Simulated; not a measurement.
# TbAgS2: a trial structure relaxed, part 3 of 4

Aim: relax a trial structure of TbAgS2 and see where it ends.

DFT PBE, scalar-relativistic, plane waves, PAW; 4f electrons in the core of a trivalent norm-conserving potential. Earlier steps stand in the parts before.

## 6. Spin check on a coarse mesh

Contents of input.yaml:

```yaml
crystal:
  lattice:
    - [4.9089413063, 0.0, 0.0]
    - [0.0, 4.9089413063, 0.0]
    - [0.0, 0.0, 3.5110734353]
  atoms:
    - { symbol: Tb, position: [0.5, 0.5, 0.5] }
    - { symbol: Ag, position: [0.0, 0.0, 0.0], spin: 1.0 }
    - { symbol: S, position: [0.5, 0.0, 0.0] }
    - { symbol: S, position: [0.0, 0.5, 0.0] }
basis:
  ecutwfc: 690
kpoints:
  mp_grid: { grid: [4, 4, 6] }
hamiltonian:
  xc: pbe
  pseudopotentials:
    kind: paw
    paw: { Tb: "pseudopotentials/pbe/nc/lanthanide_3plus/Tb.nc.paw" }
scf:
  occupations: { method: gaussian, width: 0.1 }
  lower_state_search: "off"
output:
  forces: true
  stress: true
  eigenvalues: true
  populations: true
magnetization:
  spin_polarized: true
```

Run with:

```bash
dft run input.yaml --threads 1 --pin off --max-ram 2560MiB --backend cpu --events-out ev --progress --plain --runs-dir out
```

The program printed, shortened:

```text
[...]
SCF converged after 16 iterations
Magnetization: -0.0000 μB (21.0000 up, 21.0000 down)
Absolute magnetization: 0.0000 μB (∫|ρ↑−ρ↓|, with the PAW one-centre terms)
Spin contamination: 0.0000 ħ² per cell (⟨S²⟩ above its minimum at these occupations)
[...]
        0.000000       0.317014       0.000000
        0.000000       0.000000      -0.184492
  P = ⅓ Tr σ = 0.1498 GPa (1.498 kbar)
--- Band table (eV; the first three rows and the last of 48) ---
[... band rows left out ...]
[...]
--- Löwdin populations: 4 sites ---
  site symbol       q [e]    m [muB]
     0     Tb     10.3460    -0.0000
     1     Ag     18.3922    -0.0000
     2      S      6.5323     0.0000
     3      S      6.5323     0.0000
  spilling = 0.004695 (of n_electrons = 42.000000)
```

Run time: 47 s. Hardware: 1 thread of Intel Xeon at 2.50GHz (Skylake/Cascade Lake), shared host; peak memory 0.53 GiB.

Site by site:

```
atom  Löwdin electrons
 Tb1             10.35
 Ag2             18.39
  S3              6.53
  S4              6.53
```

The Löwdin counts miss 0.20 of the 42 electrons, which the atomic orbitals do not span, so they are no charges.

The same cell is solved with trial moments on Ag. The largest site moment that stays is 0.00 μB and the cell's total 0.00 μB. The workflow keeps spin only above 0.25 μB on a site, so the next run goes without spin.

## 7. Relaxation on the finer mesh

The end of the coarse run is made exact in the group found at a tolerance of 0.06 Å and reduced to its primitive cell.

Contents of input.yaml:

```yaml
crystal:
  lattice:
    - [4.9089413063, 0.0, 0.0]
    - [0.0, 4.9089413063, 0.0]
    - [0.0, 0.0, 3.5110734353]
  atoms:
    - { symbol: Tb, position: [0.5, 0.5, 0.5] }
    - { symbol: Ag, position: [0.0, 0.0, 0.0] }
    - { symbol: S, position: [0.5, 0.0, 0.0] }
    - { symbol: S, position: [0.0, 0.5, 0.0] }
basis:
  ecutwfc: 690
kpoints:
  mp_grid: { grid: [10, 10, 14] }
hamiltonian:
  xc: pbe
  pseudopotentials:
    kind: paw
    paw: { Tb: "pseudopotentials/pbe/nc/lanthanide_3plus/Tb.nc.paw" }
scf:
  occupations: { method: gaussian, width: 0.1 }
output:
  forces: true
  stress: true
  eigenvalues: true
  write_density: true
  write_potential: true
  elf: true
  volumetric_format: npy
relax:
  adjacent_minimum: "off"
  f_tol: 0.01
  max_steps: 80
  cell: { stress_tol: 0.05 }
```

Run with:

```bash
dft run input.yaml --threads 1 --pin off --max-ram 2560MiB --backend cpu --events-out ev --progress --plain --runs-dir out
```

The program printed:

```text
Warning: RAYON_NUM_THREADS=1 ignored (pool sized by the plan → 1); use --threads N
Tb: read from a norm-conserving record beside PAW files; such a site has no one-centre terms, and under a hybrid no exact exchange with its core (scaled_semilocal), whatever hamiltonian.pseudopotentials.frozen_core_exchange says
Engine: dft, x86_64-unknown-linux-gnu
Pseudopotentials: kind: paw
Pseudopotential: Tb, nc, valence charge 11, recommended cutoff 680.284656 eV (normal), <dir>
Pseudopotential: Ag, paw, valence charge 19, recommended cutoff 420 eV (normal), Ag.paw
Pseudopotential: S, paw, valence charge 6, recommended cutoff 420 eV (normal), S.paw
Functional definition: PBE
  parameter kappa = 0.804
  parameter beta = 0.06672455060314922
  exchange = pbe_x(kappa = kappa, mu = beta*pi^2/3)
  correlation = pbe_c(beta = beta)
Crystal: 4 atoms, lattice volume = 84.609 Å³
Basis set: ecut = 690 eV, 3483 PW (Γ), exchange–correlation on 90×90×64 points (8 copies of the dense FFT grid, shifted against one another)
Bands: 26, of which v1, the nominal top of the filled ones, is band 21 counted from 1 (20 counted from 0)
Symmetry: 16 space group operations
Space group: P4/mmm (ITA 123), of the structure as read, at distance tolerance 4.4e-5 Å
k-points: 168 of 1400
Non-local potential: Tb, projectors of the file, l = 0: 2, l = 1: 2, l = 2: 2, l = 3: 1
Non-local potential: Ag, projectors of the file, l = 0: 3, l = 1: 2, l = 2: 2, l = 3: 1
Non-local potential: S, projectors of the file, l = 0: 2, l = 1: 2, l = 2: 2
PAW form: soft (Blöchl's): semilocal exchange-correlation on the pseudo side does not see the compensation charge
PAW one-centre angular grid: Ag, 590 points (default); XC on 64 Gauss nodes
PAW one-centre angular grid: S, 110 points (default); XC on 64 Gauss nodes
Initial density: superposition of atomic densities (chi_scale 0.1, normalization cell, long waves kept (reshape's long-wave potential 0.02 eV rms))
Initial wavefunctions: pseudopotential atomic-orbital guess
Functional: x = pbe(κ = 0.804, μ = 0.2195149727645171), c = pbe(β = 0.06672455060314922)
SCF iter   1: F=—  HF=-10559.826575 eV  |F-HF|=—  |Δ(HF+E_count)|=         —  Δρ=3.47e-2  dr2=2.48e0  ethr=3.10e-3  ⟨swp⟩=6.0  Hψ=18791  notcnv=0
preconditioner: auto → Kerker (q_TF=auto, 2.428 Å⁻¹)  [metal: Δε(μ)=0.079 eV  Ē_g=11.749 eV  σ=0.100 eV  W_gap=0.41  n_scr=18 (ndim 8)  ℏωp=22.8 eV  f_vac=0.000  D(μ)=0.40/eV (n_scr^D=0)]
SCF iter   2: F=—  HF=-10559.343226 eV  |F-HF|=—  |Δ(HF+E_count)|=   4.83e-1  Δρ=1.89e-2  dr2=7.32e-1  ethr=3.10e-3  ⟨swp⟩=3.1  Hψ=8584  notcnv=0  defer=129
SCF iter   3: F=—  HF=-10559.184704 eV  |F-HF|=—  |Δ(HF+E_count)|=   1.59e-1  Δρ=7.40e-3  dr2=6.03e-2  ethr=1.74e-3  ⟨swp⟩=3.3  Hψ=8303  notcnv=0  defer=128
SCF iter   4: F=—  HF=-10559.178554 eV  |F-HF|=—  |Δ(HF+E_count)|=   6.15e-3  Δρ=3.12e-3  dr2=8.16e-3  ethr=1.44e-4  ⟨swp⟩=2.4  Hψ=7797  notcnv=0  defer=128
SCF iter   5: F=—  HF=-10559.178870 eV  |F-HF|=—  |Δ(HF+E_count)|=   3.15e-4  Δρ=8.80e-4  dr2=1.12e-3  ethr=1.94e-5  ⟨swp⟩=2.6  Hψ=8308  notcnv=0  defer=108
SCF iter   6: F=—  HF=-10559.178980 eV  |F-HF|=—  |Δ(HF+E_count)|=   1.10e-4  Δρ=2.38e-4  dr2=9.82e-5  ethr=2.66e-6  ⟨swp⟩=2.1  Hψ=6632  notcnv=0  defer=108
SCF iter   7: F=—  HF=-10559.178989 eV  |F-HF|=—  |Δ(HF+E_count)|=   9.39e-6  Δρ=8.51e-5  dr2=9.53e-6  ethr=2.34e-7  ⟨swp⟩=2.1  Hψ=6535  notcnv=0  defer=109
SCF iter   8: F=—  HF=-10559.178989 eV  |F-HF|=—  |Δ(HF+E_count)|=   7.19e-7  Δρ=1.48e-5  dr2=3.69e-7  ethr=2.27e-8  ⟨swp⟩=2.4  Hψ=7210  notcnv=0  defer=109
SCF iter   9: F=-10559.178989 eV  HF=-10559.178989 eV  |F-HF|=5.51e-9  |Δ(HF+E_count)|=   4.29e-8  Δρ=4.38e-6  dr2=2.51e-8  ethr=2.38e-10  ⟨swp⟩=15.4  Hψ=34624  notcnv=0
SCF 1 converged in 9 iterations: F = -10559.178989 eV  dr2 = 2.51e-8
relax step   1: F+E_penalty+E_count = -10559.17898858 eV  Δ(F+E_penalty+E_count) = +0.000e0 eV  max|allowed force component| = 9.545e-29 eV/Å  Δτ_max = 0.0000 Å  P = -0.470 GPa  Ω = 84.609 Å³  (9 SCF iters, dr2 threshold 1.00e-7 eV, accepted)
Crystal: 4 atoms, lattice volume = 84.385 Å³
Initial density: handed on by an earlier stage of this run
Initial wavefunctions: those handed on with the density
iter 1 solved again at ethr=9.96e-7 eV; its pass at ethr=3.10e-3 eV (dr2=4.18e-4 eV) is discarded
SCF iter   1: F=—  HF=-10559.180382 eV  |F-HF|=—  |Δ(HF+E_count)|=         —  Δρ=5.97e-4  dr2=3.97e-4  ethr=9.96e-7  ⟨swp⟩=2.7  Hψ=28102  notcnv=0
preconditioner: auto → Kerker (q_TF=auto, 2.429 Å⁻¹)  [metal: Δε(μ)=0.014 eV  Ē_g=7.912 eV  σ=0.100 eV  W_gap=0.08  n_scr=18 (ndim 8)  ℏωp=20.6 eV  f_vac=0.000  D(μ)=1.33/eV (n_scr^D=4)]
SCF iter   2: F=—  HF=-10559.180291 eV  |F-HF|=—  |Δ(HF+E_count)|=   9.15e-5  Δρ=2.21e-4  dr2=4.16e-5  ethr=9.44e-7  ⟨swp⟩=2.0  Hψ=5891  notcnv=0
SCF iter   3: F=—  HF=-10559.180284 eV  |F-HF|=—  |Δ(HF+E_count)|=   6.39e-6  Δρ=1.14e-4  dr2=1.29e-5  ethr=9.90e-8  ⟨swp⟩=2.0  Hψ=5409  notcnv=0
SCF iter   4: F=—  HF=-10559.180284 eV  |F-HF|=—  |Δ(HF+E_count)|=   8.35e-7  Δρ=2.81e-5  dr2=8.44e-7  ethr=3.07e-8  ⟨swp⟩=2.3  Hψ=6665  notcnv=0
SCF iter   5: F=-10559.180284 eV  HF=-10559.180284 eV  |F-HF|=1.67e-9  |Δ(HF+E_count)|=   8.00e-8  Δρ=7.25e-6  dr2=6.14e-8  ethr=9.52e-10  ⟨swp⟩=11.2  Hψ=32895  notcnv=0
SCF 2 converged in 5 iterations: F = -10559.180284 eV  dr2 = 6.14e-8
relax step   2: F+E_penalty+E_count = -10559.18028372 eV  Δ(F+E_penalty+E_count) = -1.295e-3 eV  max|allowed force component| = 8.527e-30 eV/Å  Δτ_max = 0.0000 Å  P = -0.090 GPa  Ω = 84.385 Å³  energy of the carried Pulay correction = +5.521e-6 eV  (5 SCF iters, dr2 threshold 4.00e-7 eV, accepted)
Crystal: 4 atoms, lattice volume = 84.085 Å³
iter 1 solved again at ethr=4.09e-7 eV; its pass at ethr=3.10e-3 eV (dr2=1.72e-4 eV) is discarded
SCF iter   1: F=—  HF=-10559.180537 eV  |F-HF|=—  |Δ(HF+E_count)|=         —  Δρ=3.09e-4  dr2=2.07e-4  ethr=4.09e-7  ⟨swp⟩=3.0  Hψ=26436  notcnv=0
preconditioner: auto → Kerker (q_TF=auto, 2.430 Å⁻¹)  [metal: Δε(μ)=0.015 eV  Ē_g=7.925 eV  σ=0.100 eV  W_gap=0.08  n_scr=18 (ndim 8)  ℏωp=20.6 eV  f_vac=0.000  D(μ)=1.33/eV (n_scr^D=4)]
SCF iter   2: F=—  HF=-10559.180518 eV  |F-HF|=—  |Δ(HF+E_count)|=   1.97e-5  Δρ=1.31e-4  dr2=4.36e-5  ethr=4.09e-7  ⟨swp⟩=1.1  Hψ=4408  notcnv=0
SCF iter   3: F=—  HF=-10559.180509 eV  |F-HF|=—  |Δ(HF+E_count)|=   8.51e-6  Δρ=5.10e-5  dr2=7.88e-6  ethr=1.04e-7  ⟨swp⟩=1.6  Hψ=4870  notcnv=0
SCF iter   4: F=—  HF=-10559.180507 eV  |F-HF|=—  |Δ(HF+E_count)|=   1.67e-6  Δρ=1.96e-5  dr2=5.39e-7  ethr=1.88e-8  ⟨swp⟩=2.5  Hψ=6456  notcnv=0
SCF iter   5: F=-10559.180507 eV  HF=-10559.180507 eV  |F-HF|=1.08e-8  |Δ(HF+E_count)|=   1.01e-7  Δρ=5.49e-6  dr2=5.89e-8  ethr=7.52e-10  ⟨swp⟩=11.2  Hψ=32181  notcnv=0
SCF 3 converged in 5 iterations: F = -10559.180507 eV  dr2 = 5.89e-8
relax step   3: F+E_penalty+E_count = -10559.18050723 eV  Δ(F+E_penalty+E_count) = -2.235e-4 eV  max|allowed force component| = 1.755e-29 eV/Å  Δτ_max = 0.0000 Å  P = +0.104 GPa  Ω = 84.085 Å³  energy of the carried Pulay correction = +1.295e-5 eV  (5 SCF iters, dr2 threshold 3.16e-7 eV, accepted)
Crystal: 4 atoms, lattice volume = 84.209 Å³
iter 1 solved again at ethr=7.15e-8 eV; its pass at ethr=3.10e-3 eV (dr2=3.00e-5 eV) is discarded
SCF iter   1: F=—  HF=-10559.180546 eV  |F-HF|=—  |Δ(HF+E_count)|=         —  Δρ=1.37e-4  dr2=3.72e-5  ethr=7.15e-8  ⟨swp⟩=2.8  Hψ=24287  notcnv=0
preconditioner: auto → Kerker (q_TF=auto, 2.430 Å⁻¹)  [metal: Δε(μ)=0.018 eV  Ē_g=7.927 eV  σ=0.100 eV  W_gap=0.10  n_scr=18 (ndim 8)  ℏωp=20.6 eV  f_vac=0.000  D(μ)=1.33/eV (n_scr^D=4)]
SCF iter   2: F=—  HF=-10559.180552 eV  |F-HF|=—  |Δ(HF+E_count)|=   5.69e-6  Δρ=4.86e-5  dr2=5.33e-6  ethr=7.15e-8  ⟨swp⟩=2.3  Hψ=6020  notcnv=0
SCF iter   3: F=—  HF=-10559.180551 eV  |F-HF|=—  |Δ(HF+E_count)|=   1.13e-6  Δρ=2.22e-5  dr2=1.60e-6  ethr=1.27e-8  ⟨swp⟩=2.0  Hψ=5655  notcnv=0
SCF iter   4: F=—  HF=-10559.180550 eV  |F-HF|=—  |Δ(HF+E_count)|=   4.00e-7  Δρ=9.67e-6  dr2=8.98e-8  ethr=3.80e-9  ⟨swp⟩=2.2  Hψ=6346  notcnv=0
SCF iter   5: F=-10559.180550 eV  HF=-10559.180550 eV  |F-HF|=4.18e-9  |Δ(HF+E_count)|=   2.22e-8  Δρ=2.84e-6  dr2=9.95e-9  ethr=1.04e-10  ⟨swp⟩=9.8  Hψ=28880  notcnv=0
SCF 4 converged in 5 iterations: F = -10559.180550 eV  dr2 = 9.95e-9
relax step   4: F+E_penalty+E_count = -10559.18055008 eV  Δ(F+E_penalty+E_count) = -4.285e-5 eV  max|allowed force component| = 5.374e-30 eV/Å  Δτ_max = 0.0000 Å  P = +0.004 GPa  Ω = 84.209 Å³  energy of the carried Pulay correction = +9.886e-6 eV  (5 SCF iters, dr2 threshold 4.36e-8 eV, accepted)
Initial wavefunctions: pseudopotential atomic-orbital guess (no wavefunctions were taken with the density)
iter 1 solved again at ethr=4.24e-8 eV; its pass at ethr=3.10e-3 eV (dr2=1.78e-5 eV) is discarded
SCF iter   1: F=—  HF=-10559.180542 eV  |F-HF|=—  |Δ(HF+E_count)|=         —  Δρ=4.05e-6  dr2=1.05e-8  ethr=4.24e-8  ⟨swp⟩=5.8  Hψ=34835  notcnv=0
preconditioner: auto → Kerker (q_TF=auto, 2.430 Å⁻¹)  [metal: Δε(μ)=0.019 eV  Ē_g=7.924 eV  σ=0.100 eV  W_gap=0.10  n_scr=18 (ndim 8)  ℏωp=20.6 eV  f_vac=0.000  D(μ)=1.33/eV (n_scr^D=4)]
SCF iter   2: F=—  HF=-10559.180541 eV  |F-HF|=—  |Δ(HF+E_count)|=   9.98e-7  Δρ=2.17e-6  dr2=4.31e-9  ethr=2.50e-11  ⟨swp⟩=3.2  Hψ=9939  notcnv=0
SCF iter   3: F=—  HF=-10559.180541 eV  |F-HF|=—  |Δ(HF+E_count)|=   3.53e-9  Δρ=9.28e-7  dr2=1.66e-9  ethr=1.03e-11  ⟨swp⟩=1.5  Hψ=4594  notcnv=0
SCF iter   4: F=—  HF=-10559.180541 eV  |F-HF|=—  |Δ(HF+E_count)|=  1.35e-10  Δρ=4.32e-7  dr2=5.67e-11  ethr=3.95e-12  ⟨swp⟩=2.2  Hψ=5959  notcnv=0
SCF iter   5: F=-10559.180541 eV  HF=-10559.180541 eV  |F-HF|=0.00e0  |Δ(HF+E_count)|=  1.42e-10  Δρ=6.28e-8  dr2=4.68e-12  ethr=1.00e-12  ⟨swp⟩=7.6  Hψ=23927  notcnv=0
SCF 5 converged in 5 iterations: F = -10559.180541 eV  dr2 = 4.68e-12
relax step   5: F+E_penalty+E_count = -10559.18054121 eV  Δ(F+E_penalty+E_count) = +8.873e-6 eV  max|allowed force component| = 2.194e-30 eV/Å  Δτ_max = 0.0000 Å  P = +0.003 GPa  Ω = 84.209 Å³  stress off target by 5.81e-3 GPa  SCF on the basis re-selected at this cell (its energy is not comparable with the rows above)  (5 SCF iters)
basis re-selected at this cell: Δ(F+E_penalty+E_count) = +8.873e-6 eV, ΔP = -0.001 GPa vs the last step (what re-selecting the basis moved, of the pressure what is left beyond the Pulay correction that the steps carried, after the strain that the cell walked since its last selection, with what the two solves' SCF thresholds leave and, on support functions, any second-order correction that the steps lacked; it is no measure of the basis error at this ecutwfc). This SCF's stress stands 5.81e-3 GPa from its target on what of the cell is left free (relax.cell.stress_tol is 5.00e-2 GPa) and its largest allowed force component is 2.19e-30 eV/Å (relax.f_tol is 1.00e-2 eV/Å): within both
SCF converged after 5 iterations
Free energy (F): -10559.180541 eV
Harris-Foulkes:  -10559.180541 eV  (|F-HF|=0.00e0)
Internal energy: -10559.173904 eV  (E = F + TS)
E sigma→0 (E₀):  -10559.177222 eV
Entropy (-TS):   -0.006637 eV (-1.659 meV/atom)
Fermi energy:    11.263493 eV
--- Per-component energies (eV) ---
  E_band       = -432.270527
  E_kinetic    = 1020.648164
  E_local      = -3995.860379  (includes V_loc(G=0)·N_el)
  E_nonlocal   = 168.891313
  E_hartree    = 1702.024559
  E_xc         = -673.246093
  E_vxc        = -608.295141  (∫ρ·V_xc dr)
  E_paw        = -5102.956171  (= ΣΔE_a)
  E_vpaw       = -421.703520  (= ΣTr[D̂ρ^β])
  E_aug_tail   = 0.000004  (compensation charges beyond the density's cutoff)
  E_ewald      = -3678.675301
  E_smearing   = -0.006637  (= −TS)
  E_closure    = 0.000000  (closes the sum)
  Σ components = -10559.180541   (vs F -10559.180541, Δ=0.00e0)
--- Forces (eV/Å), atoms counted from 1 ---
  atom   1  Tb     0.00000000    -0.00000000     0.00000000
  atom   2  Ag     0.00000000    -0.00000000     0.00000000
  atom   3  S     -0.00000000     0.00000000     0.00000000
  atom   4  S      0.00000000     0.00000000     0.00000000
  max |Σ_I F_I| component: 3.85e-30 eV/Å
--- Stress (GPa, compression-positive) ---
        0.001923      -0.000000       0.000000
       -0.000000       0.001923      -0.000000
        0.000000      -0.000000       0.005809
  P = ⅓ Tr σ = 0.0032 GPa (0.032 kbar)
--- Band table (eV; the first three rows and the last of 168) ---
  k-point 0: bands = ["-81.1861", "-44.7077", "-44.7077", "-44.6172", "-35.9953", "-12.6578", "-12.6578", "-12.3905", "-3.0624", "-1.9601", "6.0681", "6.1267", "6.2502", "6.2502", "6.5760", "6.5760", "6.8585", "8.8981", "8.8981", "9.1186", "9.7170", "9.9271", "11.9251", "12.6298", "13.5917", "13.5917"]
  k-point 1: bands = ["-81.1861", "-44.7077", "-44.7077", "-44.6175", "-35.9941", "-12.6550", "-12.6550", "-12.4139", "-3.0286", "-1.9383", "6.0739", "6.1454", "6.2292", "6.2292", "6.5685", "6.5685", "6.8593", "8.8185", "8.8725", "8.8725", "9.6721", "9.9143", "11.9995", "12.6562", "13.6754", "13.6754"]
  k-point 2: bands = ["-81.1861", "-44.7076", "-44.7076", "-44.6184", "-35.9908", "-12.6471", "-12.6471", "-12.4789", "-2.9326", "-1.8760", "6.0900", "6.1750", "6.1750", "6.1883", "6.5382", "6.5382", "6.8612", "8.2108", "8.8136", "8.8136", "9.0818", "10.3685", "12.2050", "12.7335", "13.9124", "13.9124"]
  k-point 167: bands = ["-81.1859", "-44.7074", "-44.7074", "-44.6235", "-35.9708", "-12.8204", "-12.6174", "-12.6174", "-1.7614", "-1.7614", "4.3361", "4.5799", "5.1115", "5.4501", "5.4501", "8.0589", "8.2912", "8.2924", "8.2924", "9.6456", "10.3398", "12.4213", "12.6283", "12.6283", "12.7946", "12.9198"]
--- Relaxed structure (4 steps of the walk, 4 accepted, 1 SCFs on fresh bases) ---
  F+E_penalty+E_count = -10559.18054121 eV   max|allowed force component| = 2.194e-30 eV/Å   (the final SCF, on the basis selected at the relaxed cell)
  cell:  # Å, volume = 84.2087 Å³
    - [4.892198889919417, 2.1535574465468767e-34, -3.286067881083491e-39]
    - [2.1535574465468767e-34, 4.892198889919417, -4.307114893093753e-34]
    - [-2.9379108762865363e-39, -3.0806228350130312e-34, 3.5184287136453922]
  atoms:
    - { symbol: Tb, position: [0.5, 0.5, 0.5] }
    - { symbol: Ag, position: [2.3538903294186012e-35, 2.2173503227212985e-34, 6.508858321834314e-35] }
    - { symbol: S, position: [0.5, -1.996759908534074e-34, -7.710609595349353e-35] }
    - { symbol: S, position: [2.4132763723174636e-35, 0.5, 2.2181091028988765e-35] }
```

It took 7.5 min on 1 thread of Intel Xeon at 2.50GHz (Skylake/Cascade Lake), shared host; peak memory 0.84 GiB.

Relaxation path:

```
step  energy from step 1 (eV/cell)  largest force component (eV/Å)  pressure (GPa)  volume (Å³)
   1                        0.0000                          0.0000           -0.47        84.61
   2                       -0.0013                          0.0000           -0.09        84.38
   3                       -0.0015                          0.0000            0.10        84.09
   4                       -0.0016                          0.0000            0.00        84.21
   5                       -0.0016                          0.0000            0.00        84.21
```

Step 1 is the start. Step 5 repeats the geometry before it on a plane-wave basis chosen anew for that cell, so its energy need not be comparable with the rows above.

|  | before | after | change |
| --- | --- | --- | --- |
| a (Å) | 4.909 | 4.892 | -0.3 % |
| b (Å) | 4.909 | 4.892 | -0.3 % |
| c (Å) | 3.511 | 3.518 | +0.2 % |
| volume (Å³/atom) | 21.15 | 21.05 | -0.5 % |
| shortest distance (Å) | 2.454 | 2.446 | -0.3 % |
| space group (0.01 Å) | P4/mmm | P4/mmm | same |

The run keeps the 16 symmetry operations of the start, so it could not have lowered the symmetry.

Density in a lattice plane of the grid's cell (edges 4.89 and 4.89 Å, at 0.000 of the third edge), which holds Ag and S.

Ten even steps from ' ' (0.06 e/Å³) to '@' (21.11 e/Å³):
```
##**==::                                  ::==**
==--::..                                  ..::--
....                                          ..
                                                
                                                
                                                
                                                
                                                
                                                
                                                
                                                
                                                
                                                
                                                
                                                
                                                
....                                          ..
==--::..                                  ..::--
##**==::                                  ::==**
@@%%++::                                  ::++%%
```
Columns run along the first of these edges and rows up along the second, over one cell in 24 and 20 even steps from the bottom left corner. Atoms in the plane (fractional): Ag at (0.00, 0.00), S at (0.50, 1.00), S at (0.00, 0.50).

ELF in the same plane.

Ten even steps from ' ' (0.01) to '@' (0.87):
```
@@%%##++--::--**@@%%**::..::**%%@@**--::--++##%%
##****==--::--**%%@@%%##**##%%@@%%**--::--==****
======--::..::==##%%@@@@@@@@@@%%##==::..::--====
::::::........--++##@@@@@@@@@@##++--........::::
------::::......::++**##%%##**++::......::::----
######**==--......::--++++++--::......--==**####
@@@@@@%%##**--::....::::::::::....::--**##%%@@@@
**##%%@@@@%%**--::..............::--**%%@@@@%%##
  ::**@@@@@@##++--::..........::--++##@@@@@@**::
    ++@@@@@@%%++--::..........::--++%%@@@@@@++  
  ::**@@@@@@##++--::..........::--++##@@@@@@**::
**##%%@@@@%%**--::..............::--**%%@@@@%%##
@@@@@@%%##**--::....::::::::::....::--**##%%@@@@
######**==--......::--++++++--::......--==**####
------::::......::++**##%%##**++::......::::----
::::::........--++##@@@@@@@@@@##++--........::::
======--::..::==##%%@@@@@@@@@@%%##==::..::--====
##****==--::--**%%@@%%##**##%%@@%%**--::--==****
@@%%##++--::--**@@%%**::..::**%%@@**--::--++##%%
@@@@##**==::--##@@%%==      ==%%@@##--::==**##@@
```
Columns run along the first of these edges and rows up along the second, over one cell in 24 and 20 even steps from the bottom left corner. Atoms in the plane (fractional): Ag at (0.00, 0.00), S at (0.50, 1.00), S at (0.00, 0.50).

Both are smooth fields of the valence electrons: close to the nuclei they are not physical.

Outside the cores ELF peaks at 0.88 in the shell around S, 0.8 Å from S.

(Continued in part 4 of 4.)
